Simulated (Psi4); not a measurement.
# SnSiH4OF (SMILES [F][SnH][O][SiH3]), step by step

Aim: a structure relaxation (UPBE0-D4/def2-SVP), then the harmonic vibrations of SnSiH4OF. 

The calculation is run with Psi4 1.11.

### 1 Starting point

SnSiH4OF has 8 atoms, charge 0, and is taken as a doublet. As SMILES, `[F][SnH][O][SiH3]`. The shape is that of a PBE0-D4/def2-TZVP optimisation. This is one conformer, not always the lowest. The run starts from this shape.

Bond lengths: F1–Sn2 1.929 Å, Sn2–O3 1.951 Å, O3–Si4 1.640 Å, Sn2–H5 1.742 Å, Si4–H6 1.486 Å, Si4–H7 1.486 Å, Si4–H8 1.489 Å. Angles: F1–Sn2–O3 102.1°, Sn2–O3–Si4 137.7°, F1–Sn2–H5 106.1°, O3–Sn2–H5 105.6°, O3–Si4–H6 108.6°, O3–Si4–H7 110.5°, O3–Si4–H8 111.0°, H6–Si4–H7 109.2°, H6–Si4–H8 108.8°, H7–Si4–H8 108.7°.

### 2 A structure relaxation at UPBE0-D4/def2-SVP (density fitting, core potential) (run 1)

input.in

```
memory 1600 MB

molecule {
  0 2
  F     -1.607300     1.731700     1.020300
  Sn    -0.420700     1.874500    -0.493500
  O      0.210000     0.039300    -0.694400
  Si     0.713800    -1.182700     0.276900
  H     -1.435700     2.176300    -1.877100
  H      1.729100    -1.982100    -0.456700
  H     -0.427200    -2.061300     0.643600
  H      1.330300    -0.652900     1.525000
  units angstrom
}

set {
  basis def2-SVP
  reference uks
  geom_maxiter 60
}

opt("pbe0-d4")
```

Command:

```sh
psi4 -n 1 input.in input.out
```

input.out:

```text
[...]
    !!!  WARNING: ECP capability is in beta. Please check occupations closely.  !!!
[...]
  Running in c1 symmetry.
[...]
  Nuclear repulsion =  261.249259372197116
[...]
  Multiplicity = 2
[...]
  Nalpha       = 29
  Nbeta        = 28
[...]
    Number of basis functions: 92
[...]
   @DF-UKS iter   1:  -680.48781267418485   -1.53844e+00   9.01269e-03 ADIIS/DIIS
[...]
    !!!  WARNING: ECP capability is in beta. Please check occupations closely.  !!!
[...]
   @DF-UKS iter   8:  -680.77003351206838   -1.89857e-11   8.52838e-09 DIIS
[...]
   @S^2 Observed:                7.552966577E-01
[...]
    Orbital Energies [Eh]
    ---------------------
    Alpha Occupied:
       1A    -66.258738     2A    -24.720230     3A    -19.211575
       4A     -5.347237     5A     -5.186876     6A     -3.686065
       7A     -3.683816     8A     -3.683630     9A     -3.521232
      10A     -3.519977    11A     -3.517623    12A     -1.149712
      13A     -1.096448    14A     -1.084557    15A     -1.083293
      16A     -1.081955    17A     -1.060037    18A     -0.963670
      19A     -0.572590    20A     -0.513068    21A     -0.430158
      22A     -0.421325    23A     -0.401644    24A     -0.388108
      25A     -0.381590    26A     -0.376660    27A     -0.325965
      28A     -0.316544    29A     -0.263498
    Alpha Virtual:
[...]
  @DF-UKS Final Energy:  -680.77003351206838
   => Energetics <=
    Nuclear Repulsion Energy =            259.6358233293287867
    One-Electron Energy =               -1540.9241565047796030
    Two-Electron Energy =                 645.5070050588615231
    DFT Exchange-Correlation Energy =     -44.9832831959706638
    Empirical Dispersion Energy =          -0.0054221995084370
    VV10 Nonlocal Energy =                  0.0000000000000000
    Total Energy =                       -680.7700335120683803
[...]
 Multipole Moments:
 ------------------------------------------------------------------------------------
     Multipole            Electronic (a.u.)      Nuclear  (a.u.)        Total (a.u.)
 ------------------------------------------------------------------------------------
 L = 1.  Multiply by 2.5417464519 to convert [e a0] to [Debye]
 Dipole X            :        -12.9554175           13.3082003            0.3527828
 Dipole Y            :         58.0758726          -57.2985371            0.7773355
 Dipole Z            :        -19.7080638           19.0937386           -0.6143252
 Magnitude           :                                                    1.0517137
[...]
  -Total Gradient:
     Atom            X                  Y                   Z
    ------   -----------------  -----------------  -----------------
       1        0.000019065413    -0.000026901601    -0.000029313513
       2        0.000030414344     0.000006095174    -0.000111468806
       3       -0.000024642562     0.000045709853     0.000078745361
       4        0.000027010793    -0.000057700578     0.000018375984
       5        0.000014563756     0.000018430633    -0.000018982810
       6        0.000001955073     0.000008845201     0.000001576378
       7       -0.000001466857     0.000016741829    -0.000016571615
       8       -0.000006807367     0.000013058287    -0.000011839466
[...]
    Final optimized geometry and variables:
    Molecular point group: c1
    Full point group: C1
    Geometry (in Angstrom), charge = 0, multiplicity = 2:
    F           -1.247120421218     0.426216955035     1.310108381096
    SN          -0.140539332022     0.695955413565    -0.271923052935
    O            0.635704207907    -1.109941355805    -0.492564369851
    SI           1.007846835364    -2.371355840198     0.525872159254
    H           -1.237633237848     0.911377916749    -1.623533078208
    H            2.008436975066    -3.244821026666    -0.155682241666
    H           -0.207648365123    -3.180045197045     0.844201657823
    H            1.599700689339    -1.876050832914     1.808621437327
    Psi4 run time: 0:03:20.44
[...]
```

On the terminal:

```text
Optimizer: Optimization complete!
```

Run time: 3.4 min. Hardware: 1 thread of AMD EPYC 7R43 (Zen 3), shared host; peak memory 0.68 GiB.

Step by step:

```csv
step,energy from the first frame kept (eV),largest force (eV/Å)
0,0.0000,0.7062
1,-0.0215,0.2956
2,-0.0238,0.0542
3,-0.0239,0.0180
4,-0.0241,0.0344
5,-0.0242,0.0383
6,-0.0243,0.0105
7,-0.0244,0.0161
8,-0.0245,0.0222
9,-0.0248,0.0122
10,-0.0249,0.0111
11,-0.0249,0.0059
```

After the run. Bond lengths: F1–Sn2 1.949 Å, Sn2–O3 1.978 Å, O3–Si4 1.663 Å, Sn2–H5 1.754 Å, Si4–H6 1.493 Å, Si4–H7 1.494 Å, Si4–H8 1.497 Å. Angles: F1–Sn2–O3 100.8°, Sn2–O3–Si4 135.4°, F1–Sn2–H5 106.7°, O3–Sn2–H5 105.8°, O3–Si4–H6 108.3°, O3–Si4–H7 111.0°, O3–Si4–H8 111.2°, H6–Si4–H7 109.0°, H6–Si4–H8 108.7°, H7–Si4–H8 108.5°.

### 3 The harmonic vibrations at UPBE0-D4/def2-SVP (density fitting, core potential) (run 2)

calc.dat

```
memory 1600 mb

molecule mol {
  0 2
  F
  Sn 1 1.949385
  O 2 1.978004 1 100.77572
  Si 3 1.663391 2 135.38625 1 -28.22355
  H 2 1.754101 1 106.69593 3 110.2276
  H 4 1.492863 3 108.30812 2 -159.49527
  H 4 1.494236 6 109.01548 3 120.92026
  H 4 1.497018 6 108.6505 7 118.12856
  units angstrom
}

set globals {
  basis                      def2-SVP
  reference                  uks
  t                          500.0
  rotational_symmetry_number 1
}

e_tot, wfn = frequencies("pbe0-d4", return_wfn=True)
```

Command:

```sh
psi4 -n 1 calc.dat calc.out
```

calc.out, shortened:

```text
[...]
  Running in c1 symmetry.
[...]
  Nuclear repulsion =  259.635839422522281
[...]
  Multiplicity = 2
[...]
  Nalpha       = 29
  Nbeta        = 28
[...]
    Number of basis functions: 92
[...]
   @DF-UKS iter   1:  -680.49079690315455   -1.66914e+00   9.02081e-03 DIIS/ADIIS
[...]
   @DF-UKS iter  13:  -680.77003258366449   -1.34150e-11   7.50289e-09 DIIS
[...]
   @S^2 Observed:                7.552967281E-01
[...]
  @DF-UKS Final Energy:  -680.77003258366449
   => Energetics <=
    Nuclear Repulsion Energy =            259.6380237200081069
    One-Electron Energy =               -1540.9287357776033787
    Two-Electron Energy =                 645.5094827095339269
    DFT Exchange-Correlation Energy =     -44.9833810222626269
    Empirical Dispersion Energy =          -0.0054222133404548
    VV10 Nonlocal Energy =                  0.0000000000000000
    Total Energy =                       -680.7700325836644879
[...]
 Multipole Moments:
[...]
  -Total Gradient:
     Atom            X                  Y                   Z
    ------   -----------------  -----------------  -----------------
       1        0.000008508445    -0.000029569421     0.000031829760
       2        0.000041941422     0.000001271539     0.000106872455
       3       -0.000000502384     0.000031468360    -0.000078888823
       4        0.000400334117    -0.000197424601    -0.000173342104
       5       -0.000005062540     0.000014523675     0.000026195025
       6        0.000052990259    -0.000008820512    -0.000010487645
       7       -0.000282932131     0.000142773577     0.000359383168
       8       -0.000215924035     0.000055248401    -0.000151274246
[...]
  ==> Harmonic Vibrational Analysis <==
[...]
  Freq [cm^-1]                 31.7504             70.5359             83.2118
[...]
  IR activ [km/mol]             5.7144              0.2523              4.3030
[...]
  Freq [cm^-1]                 190.7589            455.6710            482.0878
[...]
  IR activ [km/mol]            13.9771              2.1710             35.6935
[...]
  Freq [cm^-1]                 500.1841            615.6496            720.0511
[...]
  IR activ [km/mol]            34.2983             51.6207             54.5474
[...]
  Freq [cm^-1]                 735.8121            947.8971            950.7273
[...]
  Freq [cm^-1]                 962.4063            995.9448           1695.5622
[...]
  Freq [cm^-1]                2216.0488           2230.9862           2239.5337
[...]
```

Standard output:

```text
Warning: used thermodynamics relations inappropriate for low-frequency modes: ['31.7504' '70.5359' '83.2118' '190.7589' '455.6710' '482.0878' '500.1841'
 '615.6496']
```

Wall time 14 min (1 thread of AMD EPYC 7R43 (Zen 3), shared host); peak memory 0.71 GiB.

### 4 Outcome

| quantity | value |
| --- | --- |
| run 1, UPBE0-D4/def2-SVP: total energy at the end | -680.77003 Eh |
| run 1, UPBE0-D4/def2-SVP: dipole moment | 2.67 D |
| run 1, UPBE0-D4/def2-SVP: HOMO energy (highest over α and β) | -7.17 eV |
| run 1, UPBE0-D4/def2-SVP: LUMO energy (lowest over α and β) | -4.14 eV |
| run 1, UPBE0-D4/def2-SVP: dispersion energy | -14.24 kJ/mol |
| run 1, UPBE0-D4/def2-SVP: ⟨S²⟩ | 0.755 |
| run 2, UPBE0-D4/def2-SVP: lowest harmonic wavenumber | 32 cm⁻¹ |
| run 2, UPBE0-D4/def2-SVP: highest harmonic wavenumber | 2240 cm⁻¹ |
| run 2, UPBE0-D4/def2-SVP: zero-point energy | 96.4 kJ/mol |
| run 2, UPBE0-D4/def2-SVP: ideal-gas entropy at 500 K (symmetry number 1 as used) | 104.1 cal/(mol K) |

In words: The optimisation (run 1, UPBE0-D4/def2-SVP) took 12 steps and changed the energy by -0.025 eV. All 18 modes (run 2, UPBE0-D4/def2-SVP) are real, so the shape is a minimum at this level.
